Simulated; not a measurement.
# NaGa: the cost of one run

Method: DFT PBE, scalar-relativistic, plane waves, PAW.

## (1) The structure to begin with

Symmetry: R-3m, No. 166, trigonal system. Conventional cell: a = 3.302 Å, b = 3.302 Å, c = 15.778 Å, α = 90.00°, β = 90.00°, γ = 120.00°. Na (site symmetry -3m) has 6 Ga at 3.25 Å and 6 Na at 3.30 Å as nearest neighbours. Ga (site symmetry -3m) has 6 Na at 3.25 Å and 6 Ga at 3.30 Å as nearest neighbours.

As a file:

```
Na Ga
1.0
     1.65114    0.95329    5.25920
    -1.65114    0.95329    5.25920
     0.00000   -1.90658    5.25920
Na Ga
1 1
Direct
  0.00000 0.00000 0.00000
  0.50000 0.50000 0.50000
```

This is candidate A: CuPt (L1_1) type (R-3m, No. 166).

(A quick probe on a coarse mesh, which set the mesh and smearing, is not shown.)

## (3) Relaxing cell and atoms (candidate A)

The input, input.yaml:

```yaml
crystal:
  lattice:
    - [1.6511432922, 0.9532880242, 5.2591971528]
    - [-1.6511432922, 0.9532880242, 5.2591971528]
    - [0.0, -1.9065760484, 5.2591971528]
  atoms:
    - { symbol: Na, position: [0.0, 0.0, 0.0] }
    - { symbol: Ga, position: [0.5, 0.5, 0.5] }
basis:
  ecutwfc: 420
kpoints:
  mp_grid: { grid: [18, 18, 18] }
hamiltonian:
  xc: pbe
scf:
  occupations: { method: gaussian, width: 0.1 }
output:
  forces: true
  stress: true
  eigenvalues: true
relax:
  adjacent_minimum: "off"
  f_tol: 0.01
  max_steps: 80
  cell: { stress_tol: 0.05 }
```

On the command line:

```console
> dft run input.yaml --threads 1 --pin off --max-ram 2560MiB --backend cpu --events-out ev --progress --plain --runs-dir out
```

**Question.** How long does this run take on 1 thread of Arm Neoverse V2, shared host, and how much memory does it need?

About 89 s, with a peak of 0.65 GiB.
